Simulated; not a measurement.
# TmHgH4: what a guessed cell relaxes into, part 3 of 3

The task: take a trial cell of TmHgH4 to zero force and stress.

DFT PBE, scalar-relativistic, plane waves, PAW; 4f electrons in the core of a trivalent norm-conserving potential.

## (5) Relaxation on the finer mesh

The end of the coarse run is made exact in the group found at a tolerance of 0.06 Å and reduced to its primitive cell.

Contents of input.yaml:

```yaml
crystal:
  lattice:
    - [3.432029696, 0.0, 0.0]
    - [-1.716014848, 2.9722249033, 0.0]
    - [0.0, 0.0, 6.9797457478]
  atoms:
    - { symbol: Tm, position: [0.0, 0.0, 0.0] }
    - { symbol: Hg, position: [0.0, 0.0, 0.5] }
    - { symbol: H, position: [0.3333333333, 0.6666666667, 0.1398755633] }
    - { symbol: H, position: [0.3333333333, 0.6666666667, 0.8601244367] }
    - { symbol: H, position: [0.6666666667, 0.3333333333, 0.8601244367] }
    - { symbol: H, position: [0.6666666667, 0.3333333333, 0.1398755633] }
basis:
  ecutwfc: 690
kpoints:
  mp_grid: { grid: [12, 12, 6] }
hamiltonian:
  xc: pbe
  pseudopotentials:
    kind: paw
    paw: { Tm: "pseudopotentials/pbe/nc/lanthanide_3plus/Tm.nc.paw" }
scf:
  occupations: { method: gaussian, width: 0.1 }
output:
  forces: true
  stress: true
  eigenvalues: true
  write_density: true
  write_potential: true
  elf: true
  volumetric_format: npy
relax:
  adjacent_minimum: "off"
  f_tol: 0.01
  max_steps: 80
  cell: { stress_tol: 0.05 }
```

Started as:

```bash
$ dft run input.yaml --threads 1 --pin off --max-ram 2560MiB --backend cpu --events-out ev --progress --plain --runs-dir out
```

The log of the run:

```text
Warning: RAYON_NUM_THREADS=1 ignored (pool sized by the plan → 1); use --threads N
Tm: read from a norm-conserving record beside PAW files; such a site has no one-centre terms, and under a hybrid no exact exchange with its core (scaled_semilocal), whatever hamiltonian.pseudopotentials.frozen_core_exchange says
Engine: dft, aarch64-unknown-linux-gnu
Pseudopotentials: kind: paw
Pseudopotential: Tm, nc, valence charge 11, recommended cutoff 680.284656 eV (normal), <dir>
Pseudopotential: Hg, paw, valence charge 20, recommended cutoff 420 eV (normal), Hg.paw
Pseudopotential: H, paw, valence charge 1, recommended cutoff 420 eV (normal), H.paw
Functional definition: PBE
  parameter kappa = 0.804
  parameter beta = 0.06672455060314922
  exchange = pbe_x(kappa = kappa, mu = beta*pi^2/3)
  correlation = pbe_c(beta = beta)
Crystal: 6 atoms, lattice volume = 71.199 Å³
Basis set: ecut = 690 eV, 2951 PW (Γ), exchange–correlation on 60×60×120 points (8 copies of the dense FFT grid, shifted against one another)
Bands: 24, of which v1, the nominal top of the filled ones, is band 18 counted from 1 (17 counted from 0)
Symmetry: 24 space group operations
Space group: P6/mmm (ITA 191), of the structure as read, at distance tolerance 4.1e-5 Å
k-points: 76 of 864
Non-local potential: Tm, projectors of the file, l = 0: 2, l = 1: 2, l = 2: 2, l = 3: 1
Non-local potential: Hg, projectors of the file, l = 0: 3, l = 1: 2, l = 2: 2, l = 3: 1
Non-local potential: H, projectors of the file, l = 0: 2, l = 1: 1
PAW form: soft (Blöchl's): semilocal exchange-correlation on the pseudo side does not see the compensation charge
PAW one-centre angular grid: Hg, 590 points (default); XC on 64 Gauss nodes
PAW one-centre angular grid: H, 110 points (default); XC on 64 Gauss nodes
Initial density: superposition of atomic densities (chi_scale 0.1, normalization cell, long waves kept (reshape's long-wave potential 0.55 eV rms))
Initial wavefunctions: pseudopotential atomic-orbital guess
Functional: x = pbe(κ = 0.804, μ = 0.2195149727645171), c = pbe(β = 0.06672455060314922)
SCF iter   1: F=—  HF=-15132.426484 eV  |F-HF|=—  |Δ(HF+E_count)|=         —  Δρ=1.18e-1  dr2=4.20e1  ethr=3.10e-3  ⟨swp⟩=6.1  Hψ=8076  notcnv=0
preconditioner: auto → Kerker (q_TF=auto, 2.424 Å⁻¹)  [metal: Δε(μ)=0.059 eV  Ē_g=6.701 eV  σ=0.100 eV  W_gap=0.32  n_scr=22 (ndim 8)  ℏωp=19.2 eV  f_vac=0.000  D(μ)=0.87/eV (n_scr^D=2)]
SCF iter   2: F=—  HF=-15129.255474 eV  |F-HF|=—  |Δ(HF+E_count)|=    3.17e0  Δρ=7.63e-2  dr2=2.07e1  ethr=3.10e-3  ⟨swp⟩=2.1  Hψ=3245  notcnv=0  defer=104
SCF iter   3: F=—  HF=-15125.773011 eV  |F-HF|=—  |Δ(HF+E_count)|=    3.48e0  Δρ=2.44e-2  dr2=1.63e0  ethr=3.10e-3  ⟨swp⟩=3.0  Hψ=3714  notcnv=0  defer=117
SCF iter   4: F=—  HF=-15125.469516 eV  |F-HF|=—  |Δ(HF+E_count)|=   3.03e-1  Δρ=1.28e-2  dr2=4.11e-1  ethr=3.10e-3  ⟨swp⟩=2.2  Hψ=2744  notcnv=0  defer=117
SCF iter   5: F=—  HF=-15125.361559 eV  |F-HF|=—  |Δ(HF+E_count)|=   1.08e-1  Δρ=3.58e-3  dr2=1.93e-2  ethr=1.17e-3  ⟨swp⟩=2.7  Hψ=2904  notcnv=0  defer=131
SCF iter   6: F=—  HF=-15125.358578 eV  |F-HF|=—  |Δ(HF+E_count)|=   2.98e-3  Δρ=1.45e-3  dr2=6.37e-3  ethr=5.52e-5  ⟨swp⟩=1.1  Hψ=2326  notcnv=0  defer=129
SCF iter   7: F=—  HF=-15125.356712 eV  |F-HF|=—  |Δ(HF+E_count)|=   1.87e-3  Δρ=4.17e-4  dr2=2.26e-4  ethr=1.82e-5  ⟨swp⟩=2.0  Hψ=2324  notcnv=0  defer=129
SCF iter   8: F=—  HF=-15125.356721 eV  |F-HF|=—  |Δ(HF+E_count)|=   8.42e-6  Δρ=1.45e-4  dr2=5.37e-5  ethr=6.45e-7  ⟨swp⟩=2.0  Hψ=2424  notcnv=0  defer=129
SCF iter   9: F=—  HF=-15125.356696 eV  |F-HF|=—  |Δ(HF+E_count)|=   2.44e-5  Δρ=2.33e-5  dr2=5.83e-7  ethr=1.54e-7  ⟨swp⟩=2.1  Hψ=2226  notcnv=0  defer=129
SCF iter  10: F=-15125.356696 eV  HF=-15125.356696 eV  |F-HF|=7.06e-10  |Δ(HF+E_count)|=   4.41e-8  Δρ=4.20e-6  dr2=1.44e-8  ethr=2.86e-10  ⟨swp⟩=14.7  Hψ=14301  notcnv=0
SCF 1 converged in 10 iterations: F = -15125.356696 eV  dr2 = 1.44e-8
relax step   1: F+E_penalty+E_count = -15125.35669635 eV  Δ(F+E_penalty+E_count) = +0.000e0 eV  max|allowed force component| = 7.187e-3 eV/Å  Δτ_max = 0.0000 Å  P = +0.339 GPa  Ω = 71.199 Å³  (10 SCF iters, dr2 threshold 1.00e-7 eV, accepted)
Crystal: 6 atoms, lattice volume = 72.051 Å³
Basis set: ecut = 690 eV, 2987 PW (Γ), exchange–correlation on 60×60×120 points (8 copies of the dense FFT grid, shifted against one another)
Initial density: handed on by an earlier stage of this run
Initial wavefunctions: those handed on with the density
iter 1 solved again at ethr=9.03e-6 eV; its pass at ethr=3.10e-3 eV (dr2=3.16e-3 eV) is discarded
SCF iter   1: F=—  HF=-15125.357933 eV  |F-HF|=—  |Δ(HF+E_count)|=         —  Δρ=1.57e-3  dr2=3.13e-3  ethr=9.03e-6  ⟨swp⟩=1.7  Hψ=9747  notcnv=0
preconditioner: auto → Kerker (q_TF=auto, 2.419 Å⁻¹)  [metal: Δε(μ)=0.046 eV  Ē_g=9.468 eV  σ=0.100 eV  W_gap=0.25  n_scr=22 (ndim 8)  ℏωp=19.1 eV  f_vac=0.000  D(μ)=0.73/eV (n_scr^D=2)]
SCF iter   2: F=—  HF=-15125.357576 eV  |F-HF|=—  |Δ(HF+E_count)|=   3.57e-4  Δρ=9.41e-4  dr2=1.69e-3  ethr=8.93e-6  ⟨swp⟩=1.0  Hψ=1824  notcnv=0
SCF iter   3: F=—  HF=-15125.357166 eV  |F-HF|=—  |Δ(HF+E_count)|=   4.10e-4  Δρ=2.49e-4  dr2=3.04e-4  ethr=4.83e-6  ⟨swp⟩=1.6  Hψ=1893  notcnv=0
SCF iter   4: F=—  HF=-15125.357074 eV  |F-HF|=—  |Δ(HF+E_count)|=   9.13e-5  Δρ=1.42e-4  dr2=4.84e-5  ethr=8.67e-7  ⟨swp⟩=1.9  Hψ=1979  notcnv=0
SCF iter   5: F=—  HF=-15125.357063 eV  |F-HF|=—  |Δ(HF+E_count)|=   1.18e-5  Δρ=5.35e-5  dr2=5.47e-6  ethr=1.38e-7  ⟨swp⟩=2.2  Hψ=2569  notcnv=0
SCF iter   6: F=-15125.357062 eV  HF=-15125.357062 eV  |F-HF|=5.55e-8  |Δ(HF+E_count)|=   4.65e-7  Δρ=1.70e-5  dr2=3.58e-7  ethr=1.71e-9  ⟨swp⟩=8.0  Hψ=12271  notcnv=0
SCF 2 converged in 6 iterations: F = -15125.357062 eV  dr2 = 3.58e-7
relax step   2: F+E_penalty+E_count = -15125.35706206 eV  Δ(F+E_penalty+E_count) = -3.657e-4 eV  max|allowed force component| = 1.625e-2 eV/Å  Δτ_max = 0.0131 Å  P = -0.522 GPa  Ω = 72.051 Å³  energy of the carried Pulay correction = -8.086e-4 eV  (6 SCF iters, dr2 threshold 6.00e-7 eV, accepted)
Crystal: 6 atoms, lattice volume = 71.486 Å³
iter 1 solved again at ethr=3.83e-6 eV; its pass at ethr=3.10e-3 eV (dr2=1.34e-3 eV) is discarded
SCF iter   1: F=—  HF=-15125.359577 eV  |F-HF|=—  |Δ(HF+E_count)|=         —  Δρ=8.62e-4  dr2=1.40e-3  ethr=3.83e-6  ⟨swp⟩=2.3  Hψ=9260  notcnv=0
preconditioner: auto → Resta (q_TF=auto, 2.422 Å⁻¹)  ε∞=5.1  [insulator: Δε(μ)=0.135 eV  Ē_g=9.441 eV  σ=0.100 eV  W_gap=0.60  n_scr=22 (ndim 8)  ℏωp=19.1 eV  f_vac=0.000  D(μ)=0.65/eV (n_scr^D=2)  ε∞_Penn≈5.1]
SCF iter   2: F=—  HF=-15125.359283 eV  |F-HF|=—  |Δ(HF+E_count)|=   2.94e-4  Δρ=4.39e-4  dr2=4.31e-4  ethr=3.83e-6  ⟨swp⟩=1.2  Hψ=1838  notcnv=0
SCF iter   3: F=—  HF=-15125.359125 eV  |F-HF|=—  |Δ(HF+E_count)|=   1.58e-4  Δρ=1.60e-4  dr2=3.53e-5  ethr=1.23e-6  ⟨swp⟩=1.8  Hψ=1930  notcnv=0
SCF iter   4: F=—  HF=-15125.359114 eV  |F-HF|=—  |Δ(HF+E_count)|=   1.11e-5  Δρ=5.03e-5  dr2=1.62e-6  ethr=1.01e-7  ⟨swp⟩=2.0  Hψ=3000  notcnv=0
SCF iter   5: F=-15125.359115 eV  HF=-15125.359115 eV  |F-HF|=2.33e-9  |Δ(HF+E_count)|=   4.04e-7  Δρ=1.05e-5  dr2=8.72e-8  ethr=1.71e-9  ⟨swp⟩=10.2  Hψ=12192  notcnv=0
SCF 3 converged in 5 iterations: F = -15125.359115 eV  dr2 = 8.72e-8
relax step   3: F+E_penalty+E_count = -15125.35911473 eV  Δ(F+E_penalty+E_count) = -2.053e-3 eV  max|allowed force component| = 1.013e-3 eV/Å  Δτ_max = 0.0082 Å  P = -0.115 GPa  Ω = 71.486 Å³  energy of the carried Pulay correction = -2.886e-4 eV  (5 SCF iters, dr2 threshold 6.00e-7 eV, accepted)
[... 9 lines left out ...]
relax step   4: F+E_penalty+E_count = -15125.35960246 eV  Δ(F+E_penalty+E_count) = -4.877e-4 eV  max|allowed force component| = 3.682e-3 eV/Å  Δτ_max = 0.0016 Å  P = -0.033 GPa  Ω = 71.259 Å³  energy of the carried Pulay correction = -8.835e-5 eV  (5 SCF iters, dr2 threshold 1.74e-7 eV, accepted)
[... 10 lines left out ...]
relax step   5: F+E_penalty+E_count = -15125.36013565 eV  Δ(F+E_penalty+E_count) = -5.332e-4 eV  max|allowed force component| = 3.697e-3 eV/Å  Δτ_max = 0.0062 Å  P = -0.042 GPa  Ω = 70.956 Å³  energy of the carried Pulay correction = +1.749e-4 eV  (5 SCF iters, dr2 threshold 6.33e-8 eV, accepted)
[... 10 lines left out ...]
relax step   6: F+E_penalty+E_count = -15125.36022642 eV  Δ(F+E_penalty+E_count) = -9.077e-5 eV  max|allowed force component| = 2.042e-5 eV/Å  Δτ_max = 0.0003 Å  P = -0.001 GPa  Ω = 70.873 Å³  energy of the carried Pulay correction = +2.480e-4 eV  (5 SCF iters, dr2 threshold 9.53e-9 eV, accepted)
Initial wavefunctions: pseudopotential atomic-orbital guess (no wavefunctions were taken with the density)
iter 1 solved again at ethr=1.62e-8 eV; its pass at ethr=3.10e-3 eV (dr2=5.67e-6 eV) is discarded
SCF iter   1: F=—  HF=-15125.360123 eV  |F-HF|=—  |Δ(HF+E_count)|=         —  Δρ=5.80e-5  dr2=1.37e-7  ethr=1.62e-8  ⟨swp⟩=4.1  Hψ=12524  notcnv=0
preconditioner: auto → Resta (q_TF=auto, 2.426 Å⁻¹)  ε∞=5.1  [insulator: Δε(μ)=0.124 eV  Ē_g=9.493 eV  σ=0.100 eV  W_gap=0.54  n_scr=22 (ndim 8)  ℏωp=19.2 eV  f_vac=0.000  D(μ)=0.63/eV (n_scr^D=2)  ε∞_Penn≈5.1]
SCF iter   2: F=—  HF=-15125.360115 eV  |F-HF|=—  |Δ(HF+E_count)|=   7.78e-6  Δρ=3.00e-5  dr2=3.68e-8  ethr=3.92e-10  ⟨swp⟩=2.2  Hψ=2629  notcnv=0
SCF iter   3: F=—  HF=-15125.360116 eV  |F-HF|=—  |Δ(HF+E_count)|=   8.47e-7  Δρ=5.40e-7  dr2=1.17e-10  ethr=1.05e-10  ⟨swp⟩=2.0  Hψ=2832  notcnv=0
SCF iter   4: F=-15125.360116 eV  HF=-15125.360116 eV  |F-HF|=1.82e-11  |Δ(HF+E_count)|=  1.44e-10  Δρ=2.04e-7  dr2=1.93e-11  ethr=1.00e-12  ⟨swp⟩=7.1  Hψ=8861  notcnv=0
SCF 7 converged in 4 iterations: F = -15125.360116 eV  dr2 = 1.93e-11
relax step   7: F+E_penalty+E_count = -15125.36011623 eV  Δ(F+E_penalty+E_count) = +1.102e-4 eV  max|allowed force component| = 3.894e-5 eV/Å  Δτ_max = 0.0000 Å  P = -0.005 GPa  Ω = 70.873 Å³  stress off target by 2.81e-2 GPa  SCF on the basis re-selected at this cell (its energy is not comparable with the rows above)  (4 SCF iters)
basis re-selected at this cell: Δ(F+E_penalty+E_count) = +1.102e-4 eV, ΔP = -0.004 GPa vs the last step (what re-selecting the basis moved, of the pressure what is left beyond the Pulay correction that the steps carried, after the strain that the cell walked since its last selection, with what the two solves' SCF thresholds leave and, on support functions, any second-order correction that the steps lacked; it is no measure of the basis error at this ecutwfc). This SCF's stress stands 2.81e-2 GPa from its target on what of the cell is left free (relax.cell.stress_tol is 5.00e-2 GPa) and its largest allowed force component is 3.89e-5 eV/Å (relax.f_tol is 1.00e-2 eV/Å): within both
SCF converged after 4 iterations
Free energy (F): -15125.360116 eV
Harris-Foulkes:  -15125.360116 eV  (|F-HF|=1.82e-11)
Internal energy: -15125.356945 eV  (E = F + TS)
E sigma→0 (E₀):  -15125.358531 eV
Entropy (-TS):   -0.003171 eV (-0.528 meV/atom)
Fermi energy:    8.820165 eV
--- Per-component energies (eV) ---
  E_band       = -643.218506
  E_kinetic    = 972.514316
  E_local      = -3912.528337  (includes V_loc(G=0)·N_el)
  E_nonlocal   = 60.244296
  E_hartree    = 1602.605095
  E_xc         = -574.607898
  E_vxc        = -521.070875  (∫ρ·V_xc dr)
  E_paw        = -9947.924244  (= ΣΔE_a)
  E_vpaw       = -447.588290  (= ΣTr[D̂ρ^β])
  E_aug_tail   = 0.000123  (compensation charges beyond the density's cutoff)
  E_ewald      = -3325.660296
  E_smearing   = -0.003171  (= −TS)
  E_closure    = 0.000000  (closes the sum)
  Σ components = -15125.360116   (vs F -15125.360116, Δ=0.00e0)
--- Forces (eV/Å), atoms counted from 1 ---
  atom   1  Tm     0.00000000    -0.00000000     0.00000000
  atom   2  Hg     0.00000000     0.00000000     0.00000000
  atom   3  H      0.00000000    -0.00000000    -0.00003894
  atom   4  H     -0.00000000    -0.00000000     0.00003894
  atom   5  H     -0.00000000     0.00000000     0.00003894
  atom   6  H      0.00000000     0.00000000    -0.00003894
  max |Σ_I F_I| component: 2.89e-19 eV/Å
--- Stress (GPa, compression-positive) ---
        0.007116      -0.000000      -0.000000
       -0.000000       0.007116      -0.000000
       -0.000000      -0.000000      -0.028083
  P = ⅓ Tr σ = -0.0046 GPa (-0.046 kbar)
--- Band table (eV; the first three rows and the last of 76) ---
  k-point 0: bands = ["-105.4475", "-53.9373", "-53.8703", "-53.8703", "-42.9255", "-15.9783", "-15.4892", "-15.4892", "-0.0196", "2.0344", "2.5516", "2.5516", "2.8901", "2.8901", "3.7430", "4.2408", "9.5969", "11.1530", "11.1530", "11.7609", "12.5778", "12.8034", "13.8633", "13.8633"]
  k-point 1: bands = ["-105.4475", "-53.9373", "-53.8703", "-53.8703", "-42.9255", "-15.9785", "-15.4891", "-15.4891", "0.0310", "2.0311", "2.5517", "2.5517", "2.8909", "2.8909", "3.1847", "4.9441", "9.5987", "10.5431", "11.1520", "11.1520", "12.7961", "13.8248", "13.8365", "13.8365"]
  k-point 2: bands = ["-105.4475", "-53.9373", "-53.8703", "-53.8703", "-42.9255", "-15.9790", "-15.4889", "-15.4889", "0.1452", "2.0131", "2.5518", "2.5518", "2.6633", "2.8924", "2.8924", "5.8951", "9.1878", "9.6023", "11.1500", "11.1500", "12.7815", "13.7845", "13.7845", "15.1456"]
  k-point 75: bands = ["-105.4473", "-53.9363", "-53.8774", "-53.8774", "-42.8881", "-15.9036", "-15.9036", "-15.8535", "2.4714", "2.4714", "2.6748", "2.6957", "2.6957", "4.5721", "4.5721", "5.8808", "5.8808", "7.6322", "10.1201", "12.1936", "12.1936", "14.3682", "15.4121", "15.4121"]
--- Relaxed structure (6 steps of the walk, 6 accepted, 1 SCFs on fresh bases) ---
  F+E_penalty+E_count = -15125.36011623 eV   max|allowed force component| = 3.894e-5 eV/Å   (the final SCF, on the basis selected at the relaxed cell)
  cell:  # Å, volume = 70.8730 Å³
    - [3.4522351564404925, 0.0, 0.0]
    - [-1.7261175782202463, 2.989723345315212, 0.0]
    - [0.0, 0.0, 6.866717302167316]
  atoms:
    - { symbol: Tm, position: [5.836707039599544e-35, 5.350581796213227e-35, 1.294462353000994e-21] }
    - { symbol: Hg, position: [5.691198208804066e-35, 6.287109385248183e-35, 0.5] }
    - { symbol: H, position: [0.33333333333333337, 0.6666666666666667, 0.1402465862491433] }
    - { symbol: H, position: [0.33333333333333337, 0.6666666666666667, 0.8597534137508568] }
    - { symbol: H, position: [0.6666666666666667, 0.33333333333333337, 0.8597534137508568] }
    - { symbol: H, position: [0.6666666666666667, 0.33333333333333337, 0.1402465862491433] }
```

Run time: 1.8 min. Hardware: 1 thread of Arm Neoverse V1, shared host; peak memory 0.5 GiB.

The steps of the relaxation:

```csv
step,E - E(step 1) (eV/cell),largest force component (eV/Å),pressure (GPa),volume (Å³)
1,0.0000,0.0072,0.34,71.20
2,-0.0004,0.0162,-0.52,72.05
3,-0.0024,0.0010,-0.12,71.49
4,-0.0029,0.0037,-0.03,71.26
5,-0.0034,0.0037,-0.04,70.96
6,-0.0035,0.0000,0.00,70.87
7,-0.0034,0.0000,0.00,70.87
```

Step 1 is the start. Step 7 repeats the geometry before it on a plane-wave basis chosen anew for that cell, so its energy need not be comparable with the rows above.

|  | before | after | change |
| --- | --- | --- | --- |
| a (Å) | 3.432 | 3.452 | +0.6 % |
| b (Å) | 3.432 | 3.452 | +0.6 % |
| c (Å) | 6.980 | 6.867 | -1.6 % |
| volume (Å³/atom) | 11.87 | 11.81 | -0.5 % |
| shortest distance (Å) | 1.953 | 1.926 | -1.4 % |
| space group (0.01 Å) | P6/mmm | P6/mmm | same |

The run keeps the 24 symmetry operations of the start, so it could not have lowered the symmetry.

Density in a lattice plane of the grid's cell (edges 3.45 and 6.87 Å, at 0.000 of the third edge), which holds Tm and Hg.

Ten even steps from ' ' (0.05 e/Å³) to '@' (17.08 e/Å³):
```
......              ....
....                  ..
                        
                        
                        
                        
                        
::..                  ..
##++::              ::++
@@##--..          ..--##
##++::              ::++
::..                  ..
                        
                        
                        
                        
                        
....                  ..
......              ....
  ....              ....
```
Columns run along the first of these edges and rows up along the second, over one cell in 12 and 20 even steps from the bottom left corner. Atoms in the plane (fractional): Tm at (0.00, 0.00), Hg at (0.00, 0.50).

ELF in the same plane.

Ten even steps from ' ' (0.03) to '@' (0.86):
```
++%%@@++  ......  ++@@%%
@@@@##::..::--::..::##@@
==--..  ..--==--..  ..--
        ..::--::..      
....      ......      ..
----::..          ..::--
==------..      ..------
++++==----..  ..----==++
##**++==--..  ..--==++**
@@##++==--::  ::--==++##
##**++==--..  ..--==++**
++++==----..  ..----==++
==------..      ..------
----::..          ..::--
....      ......      ..
        ..::--::..      
==--..  ..--==--..  ..--
@@@@##::..::--::..::##@@
++%%@@++  ......  ++@@%%
  ==@@##          ##@@==
```
Columns run along the first of these edges and rows up along the second, over one cell in 12 and 20 even steps from the bottom left corner. Atoms in the plane (fractional): Tm at (0.00, 0.00), Hg at (0.00, 0.50).

Both are smooth fields of the valence electrons: close to the nuclei they are not physical.

The highest ELF values outside the cores: 1.00 at H.

## (6) What came out

The summary covers parts 1 to 3. Changes of volume or cell count from the first structure of part 1.

```
                                                              quantity                                                                       value
                                symmetry at the end (tolerance 0.05 Å)                                                space group P6/mmm (No. 191)
                                                     conventional cell  a = 3.452 Å, b = 3.452 Å, c = 6.867 Å, α = 90.00°, β = 90.00°, γ = 120.00°
                                                                volume                                                               11.81 Å³/atom
energy over the elements (uncorrected; H, N, O, F and Cl as molecules)                                                               -0.10 eV/atom
                                                       gap on the mesh                                                                none (metal)
```

**Reading.** The space group P6/mmm (No. 191) is kept, and the volume per atom shrinks by 20.1 % from the first guess. A negative formation energy is needed for stability but isn't enough; other structures and compounds were not set against it here. No finished test with a distortion of lower symmetry is shown, so the end may be a saddle point. Spin-orbit coupling is left out for Hg, Tm. The lanthanide's 4f electrons sit in the core of its potential, so it is trivalent by construction and shows no f bands or moments.

